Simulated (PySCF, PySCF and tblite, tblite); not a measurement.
# C₃H₇BF₂O₂: conformers and averaged spectra, part 3 of 4

PySCF and tblite. Atoms count from 0.

## Step 6: Shieldings, conformer 2: PBE0/pcSseg-1

The job: settings as JSON, then the geometry in Å.

```
{"job": {"xc": "PBE0", "basis": "pcSseg-1", "kind": "nmr", "pop": false}, "charge": 0, "multiplicity": 1}
O     -1.555782    -1.025860     1.012666
B     -1.430621    -0.170667    -0.029601
O     -2.327842     0.826401    -0.156961
C     -0.281632    -0.298763    -1.154239
C      0.971886     0.534974    -0.849704
C      1.582825     0.192030     0.499742
F      1.632167    -1.153215     0.700522
F      0.841735     0.684923     1.523755
H     -0.866508    -1.679452     1.122840
H     -2.975265     0.858446     0.548670
H      0.021161    -1.341016    -1.275198
H     -0.673416     0.037584    -2.113157
H      0.718921     1.595439    -0.827483
H      1.731207     0.369117    -1.616435
H      2.606751     0.578048     0.627463
```

What it wrote:

```text
coarse grid: 13032 points
cycle   1  E = -492.8007852489  dE =  1.068e+00  |g| = 1.059e+00  |ddm| = 3.251e+00
cycle   2  E = -492.6420940556  dE =  1.587e-01  |g| = 1.460e+00  |ddm| = 1.505e+00
cycle   3  E = -492.9948108126  dE = -3.527e-01  |g| = 8.255e-02  |ddm| = 9.138e-01
cycle   4  E = -492.9959709420  dE = -1.160e-03  |g| = 3.882e-02  |ddm| = 8.596e-02
cycle   5  E = -492.9963157556  dE = -3.448e-04  |g| = 5.963e-03  |ddm| = 3.225e-02
cycle   6  E = -492.9963225132  dE = -6.758e-06  |g| = 1.711e-03  |ddm| = 4.899e-03
final grid: 128064 points
cycle   7  E = -493.0753362640  dE = -6.265e-05  |g| = 1.001e-02  |ddm| = 2.683e-02
cycle   8  E = -493.0753196369  dE =  1.663e-05  |g| = 1.408e-02  |ddm| = 1.538e-02
cycle   9  E = -493.0753564470  dE = -3.681e-05  |g| = 7.364e-04  |ddm| = 8.442e-03
cycle  10  E = -493.0753565388  dE = -9.175e-08  |g| = 2.727e-04  |ddm| = 6.855e-04
cycle  11  E = -493.0753565530  dE = -1.419e-08  |g| = 6.501e-05  |ddm| = 2.160e-04
cycle  12  E = -493.0753565537  dE = -6.939e-10  |g| = 2.718e-05  |ddm| = 5.254e-05
converged SCF energy = -493.0753565537

GIAO shielding tensors (ppm)
atom      isotropic    diamagn.    paramagn.     s11        s22        s33       span
  0 O      198.603     389.093    -190.490     82.452    251.506    261.852    179.400
  1 B       71.465     193.498    -122.033     55.192     64.977     94.226     39.034
  2 O      218.747     385.653    -166.906    120.096    260.541    275.603    155.508
  3 C      177.962     252.695     -74.734    172.232    176.863    184.790     12.558
  4 C      151.968     250.657     -98.688    142.971    144.398    168.536     25.566
  5 C       64.272     237.723    -173.451     42.715     67.142     82.959     40.244
  6 F      317.145     476.887    -159.742    209.763    331.210    410.461    200.698
  7 F      301.220     476.386    -175.165    185.446    319.675    398.539    213.093
  8 H       27.264      33.332      -6.069     21.039     26.150     34.602     13.564
  9 H       27.662      30.008      -2.346     21.853     23.086     38.047     16.194
 10 H       30.904      32.313      -1.410     27.610     28.930     36.172      8.562
 11 H       30.893      30.704       0.189     26.635     28.433     37.611     10.976
 12 H       29.730      31.041      -1.311     26.367     27.938     34.886      8.519
 13 H       29.619      30.087      -0.468     25.145     27.693     36.019     10.873
 14 H       25.421      27.327      -1.906     22.740     23.545     29.977      7.237
```

Wall time 26 s (1 thread of Intel Xeon Platinum 8259CL at 2.50GHz, shared host); peak memory 0.79 GiB.

This run: HOMO -8.74 eV, LUMO 1.14 eV; dipole 1.54 D.

## Step 7: Shieldings, conformer 3: PBE0/pcSseg-1

The job: settings as JSON, then the geometry in Å.

```
{"job": {"xc": "PBE0", "basis": "pcSseg-1", "kind": "nmr", "pop": false}, "charge": 0, "multiplicity": 1}
O     -1.834473     1.331722     0.144751
B     -1.677347     0.032902    -0.197074
O     -2.697109    -0.782494    -0.551249
C     -0.203645    -0.589425    -0.186785
C      0.874411     0.392602     0.270273
C      2.258040    -0.223434     0.185022
F      3.194881     0.603367     0.720485
F      2.632331    -0.416470    -1.105794
H     -2.721122     1.694416     0.126187
H     -3.580537    -0.411532    -0.567397
H     -0.186399    -1.473699     0.452907
H      0.038722    -0.939729    -1.191715
H      0.701545     0.697277     1.302375
H      0.854208     1.286412    -0.353974
H      2.342078    -1.193926     0.699316
```

What it wrote:

```text
coarse grid: 13032 points
cycle   1  E = -492.7931346972  dE =  1.075e+00  |g| = 1.071e+00  |ddm| = 3.258e+00
cycle   2  E = -492.6383337811  dE =  1.548e-01  |g| = 1.462e+00  |ddm| = 1.525e+00
cycle   3  E = -492.9919927580  dE = -3.537e-01  |g| = 7.713e-02  |ddm| = 9.039e-01
cycle   4  E = -492.9929395782  dE = -9.468e-04  |g| = 3.837e-02  |ddm| = 8.083e-02
cycle   5  E = -492.9932630109  dE = -3.234e-04  |g| = 6.887e-03  |ddm| = 3.312e-02
cycle   6  E = -492.9932707677  dE = -7.757e-06  |g| = 2.079e-03  |ddm| = 4.959e-03
final grid: 128064 points
cycle   7  E = -493.0712945847  dE = -5.757e-05  |g| = 9.695e-03  |ddm| = 2.368e-02
cycle   8  E = -493.0712795390  dE =  1.505e-05  |g| = 1.368e-02  |ddm| = 1.450e-02
cycle   9  E = -493.0713126140  dE = -3.307e-05  |g| = 6.711e-04  |ddm| = 8.235e-03
cycle  10  E = -493.0713126934  dE = -7.944e-08  |g| = 2.420e-04  |ddm| = 7.103e-04
cycle  11  E = -493.0713127044  dE = -1.095e-08  |g| = 5.230e-05  |ddm| = 1.882e-04
cycle  12  E = -493.0713127049  dE = -4.994e-10  |g| = 1.882e-05  |ddm| = 4.462e-05
converged SCF energy = -493.0713127049

GIAO shielding tensors (ppm)
atom      isotropic    diamagn.    paramagn.     s11        s22        s33       span
  0 O      213.893     387.805    -173.912    128.002    254.100    259.576    131.573
  1 B       71.532     193.848    -122.316     54.972     68.350     91.275     36.303
  2 O      216.278     383.414    -167.137    126.830    258.623    263.380    136.550
  3 C      176.013     254.195     -78.182    167.888    171.564    188.587     20.699
  4 C      152.751     249.744     -96.993    135.986    147.777    174.490     38.504
  5 C       60.773     241.000    -180.227     40.542     67.004     74.773     34.231
  6 F      302.567     468.987    -166.419    198.678    335.993    373.032    174.354
  7 F      315.824     472.444    -156.620    226.835    341.857    378.779    151.944
  8 H       28.274      30.362      -2.088     22.806     23.130     38.885     16.079
  9 H       28.237      29.412      -1.174     22.759     23.050     38.903     16.144
 10 H       31.021      32.323      -1.302     26.189     30.291     36.582     10.393
 11 H       30.699      32.074      -1.375     25.306     31.177     35.613     10.307
 12 H       29.999      31.504      -1.506     25.117     30.409     34.470      9.353
 13 H       29.713      31.234      -1.521     25.210     30.592     33.336      8.126
 14 H       25.793      28.140      -2.347     23.491     25.281     28.607      5.116
```

Run time: 25 s. Hardware: 1 thread of Intel Xeon Platinum 8259CL at 2.50GHz, shared host; peak memory 0.78 GiB.

In short: HOMO -8.83 eV, LUMO 0.48 eV; dipole 4.86 D.

## Step 8: Shieldings, conformer 4: PBE0/pcSseg-1

The job: settings as JSON, then the geometry in Å.

```
{"job": {"xc": "PBE0", "basis": "pcSseg-1", "kind": "nmr", "pop": false}, "charge": 0, "multiplicity": 1}
O      1.612755    -1.186899    -1.070722
B      1.315150    -0.012041    -0.471885
O      2.045035     0.549835     0.515130
C     -0.001655     0.761187    -0.964484
C     -1.088924     0.759764     0.116195
C     -1.460783    -0.656714     0.511773
F     -2.568987    -0.668342     1.299705
F     -0.483134    -1.240698     1.252952
H      2.373927    -1.670896    -0.747402
H      2.794924     0.057774     0.850913
H      0.235106     1.798094    -1.199028
H     -0.395824     0.300750    -1.870110
H     -1.995975     1.251559    -0.239986
H     -0.730402     1.279540     1.005848
H     -1.655627    -1.314923    -0.348585
```

What it wrote:

```text
coarse grid: 13032 points
cycle   1  E = -492.7932764002  dE =  1.081e+00  |g| = 1.065e+00  |ddm| = 3.251e+00
cycle   2  E = -492.6433276960  dE =  1.499e-01  |g| = 1.449e+00  |ddm| = 1.545e+00
cycle   3  E = -492.9900270576  dE = -3.467e-01  |g| = 7.914e-02  |ddm| = 9.177e-01
cycle   4  E = -492.9910351484  dE = -1.008e-03  |g| = 3.858e-02  |ddm| = 8.299e-02
cycle   5  E = -492.9913667052  dE = -3.316e-04  |g| = 6.943e-03  |ddm| = 3.330e-02
cycle   6  E = -492.9913746631  dE = -7.958e-06  |g| = 2.292e-03  |ddm| = 5.057e-03
final grid: 128064 points
cycle   7  E = -493.0702600357  dE = -5.883e-05  |g| = 9.390e-03  |ddm| = 2.520e-02
cycle   8  E = -493.0702453737  dE =  1.466e-05  |g| = 1.330e-02  |ddm| = 1.422e-02
cycle   9  E = -493.0702774425  dE = -3.207e-05  |g| = 7.070e-04  |ddm| = 8.069e-03
cycle  10  E = -493.0702775262  dE = -8.374e-08  |g| = 2.652e-04  |ddm| = 7.035e-04
cycle  11  E = -493.0702775385  dE = -1.232e-08  |g| = 7.073e-05  |ddm| = 1.992e-04
cycle  12  E = -493.0702775393  dE = -7.752e-10  |g| = 2.701e-05  |ddm| = 5.450e-05
converged SCF energy = -493.0702775393

GIAO shielding tensors (ppm)
atom      isotropic    diamagn.    paramagn.     s11        s22        s33       span
  0 O      211.411     386.121    -174.710    124.889    253.284    256.061    131.172
  1 B       72.116     194.675    -122.560     55.898     66.094     94.355     38.457
  2 O      217.481     387.135    -169.654    128.469    257.982    265.992    137.524
  3 C      174.820     252.718     -77.898    171.406    175.808    177.247      5.841
  4 C      151.478     250.035     -98.557    136.628    150.536    167.271     30.643
  5 C       60.615     240.619    -180.004     40.695     66.035     75.116     34.421
  6 F      300.186     470.087    -169.901    193.984    332.136    374.438    180.454
  7 F      309.781     476.160    -166.379    221.602    331.517    376.225    154.622
  8 H       28.348      30.684      -2.336     22.811     23.289     38.943     16.133
  9 H       28.329      30.941      -2.612     22.783     23.342     38.862     16.080
 10 H       30.842      30.431       0.411     27.061     28.059     37.405     10.343
 11 H       31.104      31.798      -0.694     27.206     29.294     36.810      9.604
 12 H       29.794      29.815      -0.021     24.782     28.932     35.669     10.887
 13 H       29.551      30.942      -1.391     26.380     28.750     33.524      7.143
 14 H       25.745      29.213      -3.468     22.981     25.900     28.355      5.374
```

It took 27 s on 1 thread of Intel Xeon Platinum 8259CL at 2.50GHz, shared host; peak memory 0.78 GiB.

This run: HOMO -8.96 eV, LUMO 0.64 eV; dipole 2.76 D.

## Step 9: Shieldings, conformer 5: PBE0/pcSseg-1

The job: settings as JSON, then the geometry in Å.

```
{"job": {"xc": "PBE0", "basis": "pcSseg-1", "kind": "nmr", "pop": false}, "charge": 0, "multiplicity": 1}
O      2.686983     0.345326    -0.107040
B      1.403485     0.152710     0.271147
O      0.925839     0.487800     1.495203
C      0.422192    -0.514689    -0.802140
C     -0.993918    -0.827632    -0.312327
C     -1.764507     0.439986     0.002957
F     -3.010450     0.147776     0.463829
F     -1.956401     1.188773    -1.115334
H      3.286142     0.749306     0.522392
H      1.543060     0.869888     2.121069
H      0.356215     0.137757    -1.674921
H      0.875029    -1.440248    -1.159181
H     -0.961052    -1.425136     0.598650
H     -1.548365    -1.376921    -1.076464
H     -1.268666     1.073292     0.750249
```

What it wrote:

```text
coarse grid: 13032 points
cycle   1  E = -492.7968510225  dE =  1.072e+00  |g| = 1.063e+00  |ddm| = 3.246e+00
cycle   2  E = -492.6476657251  dE =  1.492e-01  |g| = 1.446e+00  |ddm| = 1.471e+00
cycle   3  E = -492.9919542127  dE = -3.443e-01  |g| = 7.954e-02  |ddm| = 8.741e-01
cycle   4  E = -492.9929948058  dE = -1.041e-03  |g| = 3.797e-02  |ddm| = 8.234e-02
cycle   5  E = -492.9933173117  dE = -3.225e-04  |g| = 7.530e-03  |ddm| = 3.285e-02
cycle   6  E = -492.9933263078  dE = -8.996e-06  |g| = 2.884e-03  |ddm| = 5.691e-03
final grid: 128064 points
cycle   7  E = -493.0714907947  dE = -5.548e-05  |g| = 9.997e-03  |ddm| = 2.396e-02
cycle   8  E = -493.0714721968  dE =  1.860e-05  |g| = 1.456e-02  |ddm| = 1.480e-02
cycle   9  E = -493.0715098581  dE = -3.766e-05  |g| = 8.306e-04  |ddm| = 8.565e-03
cycle  10  E = -493.0715099749  dE = -1.168e-07  |g| = 3.653e-04  |ddm| = 7.924e-04
cycle  11  E = -493.0715099976  dE = -2.279e-08  |g| = 1.101e-04  |ddm| = 2.497e-04
cycle  12  E = -493.0715099995  dE = -1.890e-09  |g| = 2.253e-05  |ddm| = 7.395e-05
cycle  13  E = -493.0715099996  dE = -8.811e-11  |g| = 5.256e-06  |ddm| = 1.826e-05
converged SCF energy = -493.0715099996

GIAO shielding tensors (ppm)
atom      isotropic    diamagn.    paramagn.     s11        s22        s33       span
  0 O      213.870     383.593    -169.723    123.518    255.969    262.123    138.605
  1 B       71.499     194.208    -122.709     54.379     68.769     91.347     36.968
  2 O      213.697     389.370    -175.673    128.964    253.581    258.545    129.580
  3 C      177.339     252.870     -75.531    166.983    174.108    190.927     23.945
  4 C      153.816     249.708     -95.892    141.119    150.630    169.699     28.580
  5 C       62.405     244.137    -181.732     41.582     66.993     78.640     37.058
  6 F      306.987     469.810    -162.823    201.074    338.680    381.205    180.131
  7 F      319.282     473.417    -154.136    228.918    339.245    389.682    160.765
  8 H       28.222      29.914      -1.692     22.780     23.098     38.789     16.010
  9 H       28.290      31.099      -2.810     22.719     23.282     38.867     16.148
 10 H       30.602      31.487      -0.885     25.529     30.541     35.735     10.206
 11 H       30.713      30.749      -0.035     25.345     29.582     37.213     11.868
 12 H       29.878      31.055      -1.178     26.120     29.163     34.350      8.230
 13 H       29.802      29.446       0.357     25.308     28.953     35.147      9.839
 14 H       25.087      29.572      -4.485     21.540     25.336     28.383      6.843
```

Run time: 31 s. Hardware: 1 thread of Intel Xeon Platinum 8259CL at 2.50GHz, shared host; peak memory 0.78 GiB.

Key values: HOMO -8.83 eV, LUMO 0.40 eV; dipole 4.76 D.

## Step 10: Shieldings, conformer 6: PBE0/pcSseg-1

The job: settings as JSON, then the geometry in Å.

```
{"job": {"xc": "PBE0", "basis": "pcSseg-1", "kind": "nmr", "pop": false}, "charge": 0, "multiplicity": 1}
O     -1.925219     0.733759    -1.117992
B     -1.360438     0.026224    -0.116480
O     -1.635839    -1.274282     0.145047
C     -0.330213     0.781632     0.851362
C      0.932933    -0.041315     1.130285
C      1.774136    -0.224747    -0.121351
F      2.167194     0.969395    -0.632911
F      1.083846    -0.843109    -1.113671
H     -2.525514     0.274943    -1.706927
H     -2.227411    -1.726117    -0.457271
H     -0.046966     1.742839     0.424050
H     -0.815154     0.985416     1.806582
H      0.655545    -1.030715     1.494042
H      1.561796     0.452450     1.873383
H      2.686888    -0.818383     0.054202
```

What it wrote:

```text
coarse grid: 13032 points
cycle   1  E = -492.7942786013  dE =  1.083e+00  |g| = 1.068e+00  |ddm| = 3.254e+00
cycle   2  E = -492.6428774504  dE =  1.514e-01  |g| = 1.452e+00  |ddm| = 1.551e+00
cycle   3  E = -492.9929479101  dE = -3.501e-01  |g| = 7.621e-02  |ddm| = 9.213e-01
cycle   4  E = -492.9938409731  dE = -8.931e-04  |g| = 3.820e-02  |ddm| = 7.961e-02
cycle   5  E = -492.9941556413  dE = -3.147e-04  |g| = 7.049e-03  |ddm| = 3.224e-02
cycle   6  E = -492.9941635821  dE = -7.941e-06  |g| = 2.555e-03  |ddm| = 5.253e-03
final grid: 128064 points
cycle   7  E = -493.0712515071  dE = -5.405e-05  |g| = 9.448e-03  |ddm| = 2.380e-02
cycle   8  E = -493.0712363230  dE =  1.518e-05  |g| = 1.345e-02  |ddm| = 1.422e-02
cycle   9  E = -493.0712690354  dE = -3.271e-05  |g| = 8.090e-04  |ddm| = 7.952e-03
cycle  10  E = -493.0712691464  dE = -1.110e-07  |g| = 3.292e-04  |ddm| = 7.638e-04
cycle  11  E = -493.0712691648  dE = -1.843e-08  |g| = 1.051e-04  |ddm| = 2.442e-04
cycle  12  E = -493.0712691665  dE = -1.715e-09  |g| = 2.517e-05  |ddm| = 7.318e-05
cycle  13  E = -493.0712691667  dE = -1.073e-10  |g| = 4.765e-06  |ddm| = 1.946e-05
converged SCF energy = -493.0712691667

GIAO shielding tensors (ppm)
atom      isotropic    diamagn.    paramagn.     s11        s22        s33       span
  0 O      213.574     385.119    -171.546    129.168    252.433    259.120    129.952
  1 B       71.767     193.980    -122.213     54.577     67.160     93.562     38.985
  2 O      218.782     387.679    -168.897    131.403    256.606    268.337    136.934
  3 C      179.817     251.822     -72.004    176.338    176.604    186.510     10.172
  4 C      152.302     251.273     -98.971    142.889    146.900    167.116     24.227
  5 C       64.371     235.691    -171.320     42.047     67.874     83.194     41.146
  6 F      314.395     474.525    -160.130    195.534    329.004    418.648    223.114
  7 F      310.699     477.028    -166.329    205.734    322.395    403.968    198.235
  8 H       28.327      30.497      -2.169     22.884     23.175     38.923     16.039
  9 H       28.491      31.088      -2.597     23.057     23.390     39.025     15.968
 10 H       30.512      31.763      -1.250     26.312     29.464     35.762      9.450
 11 H       31.107      30.109       0.998     26.733     28.575     38.014     11.281
 12 H       29.552      31.253      -1.701     25.979     28.410     34.266      8.287
 13 H       29.838      29.827       0.012     25.627     27.798     36.091     10.464
 14 H       25.437      26.913      -1.476     22.728     23.707     29.877      7.149
```

It took 30 s on 1 thread of Intel Xeon Platinum 8259CL at 2.50GHz, shared host; peak memory 0.78 GiB.

This run: HOMO -8.93 eV, LUMO 0.73 eV; dipole 2.51 D.

## Step 11: Shieldings, conformer 7: PBE0/pcSseg-1

The job: settings as JSON, then the geometry in Å.

```
{"job": {"xc": "PBE0", "basis": "pcSseg-1", "kind": "nmr", "pop": false}, "charge": 0, "multiplicity": 1}
O     -2.551566    -0.425950     1.158033
B     -1.659747    -0.107331     0.192102
O     -2.012075     0.241668    -1.069018
C     -0.109458    -0.143946     0.571546
C      0.821598     0.143560    -0.608172
C      2.283242     0.130439    -0.193848
F      2.634703    -1.063109     0.349369
F      2.536369     1.061970     0.760983
H     -3.482625    -0.398873     0.932963
H     -2.947595     0.261979    -1.275509
H      0.084200     0.584819     1.360893
H      0.141125    -1.117919     0.994851
H      0.598079     1.122415    -1.031773
H      0.683435    -0.606156    -1.386980
H      2.975901     0.324424    -1.029125
```

What it wrote:

```text
coarse grid: 13032 points
cycle   1  E = -492.7936477719  dE =  1.075e+00  |g| = 1.072e+00  |ddm| = 3.258e+00
cycle   2  E = -492.6385489218  dE =  1.551e-01  |g| = 1.463e+00  |ddm| = 1.519e+00
cycle   3  E = -492.9932423518  dE = -3.547e-01  |g| = 7.470e-02  |ddm| = 8.987e-01
cycle   4  E = -492.9941079210  dE = -8.656e-04  |g| = 3.775e-02  |ddm| = 7.896e-02
cycle   5  E = -492.9944162428  dE = -3.083e-04  |g| = 6.793e-03  |ddm| = 3.242e-02
cycle   6  E = -492.9944238559  dE = -7.613e-06  |g| = 2.115e-03  |ddm| = 4.876e-03
final grid: 128064 points
cycle   7  E = -493.0717108505  dE = -5.208e-05  |g| = 9.598e-03  |ddm| = 2.391e-02
cycle   8  E = -493.0716961428  dE =  1.471e-05  |g| = 1.345e-02  |ddm| = 1.492e-02
cycle   9  E = -493.0717291198  dE = -3.298e-05  |g| = 8.047e-04  |ddm| = 8.110e-03
cycle  10  E = -493.0717292295  dE = -1.098e-07  |g| = 3.032e-04  |ddm| = 7.593e-04
cycle  11  E = -493.0717292449  dE = -1.534e-08  |g| = 1.081e-04  |ddm| = 2.343e-04
cycle  12  E = -493.0717292468  dE = -1.872e-09  |g| = 2.593e-05  |ddm| = 7.253e-05
cycle  13  E = -493.0717292469  dE = -1.155e-10  |g| = 5.683e-06  |ddm| = 1.913e-05
converged SCF energy = -493.0717292469

GIAO shielding tensors (ppm)
atom      isotropic    diamagn.    paramagn.     s11        s22        s33       span
  0 O      216.063     383.462    -167.399    127.326    257.328    263.536    136.210
  1 B       70.965     193.861    -122.896     52.777     69.337     90.781     38.004
  2 O      214.768     387.635    -172.867    129.553    256.344    258.408    128.855
  3 C      181.380     253.351     -71.971    177.222    178.295    188.623     11.401
  4 C      153.035     250.058     -97.022    142.621    143.183    173.302     30.681
  5 C       64.664     236.133    -171.469     42.342     68.532     83.120     40.779
  6 F      318.321     473.592    -155.271    202.687    334.047    418.229    215.543
  7 F      318.627     473.574    -154.947    201.756    334.687    419.438    217.682
  8 H       28.272      29.478      -1.206     22.783     23.093     38.940     16.156
  9 H       28.406      30.390      -1.984     22.945     23.256     39.017     16.072
 10 H       30.511      31.813      -1.302     24.779     30.953     35.800     11.021
 11 H       30.501      31.868      -1.366     24.677     30.996     35.831     11.154
 12 H       29.888      31.585      -1.697     25.315     29.769     34.580      9.265
 13 H       29.968      31.565      -1.596     25.554     29.586     34.765      9.211
 14 H       25.398      26.389      -0.991     23.123     23.510     29.560      6.436
```

It took 27 s on 1 thread of Intel Xeon Platinum 8259CL at 2.50GHz, shared host; peak memory 0.77 GiB.

This run: HOMO -8.80 eV, LUMO 0.54 eV; dipole 4.60 D.

(Continued in part 4 of 4.)
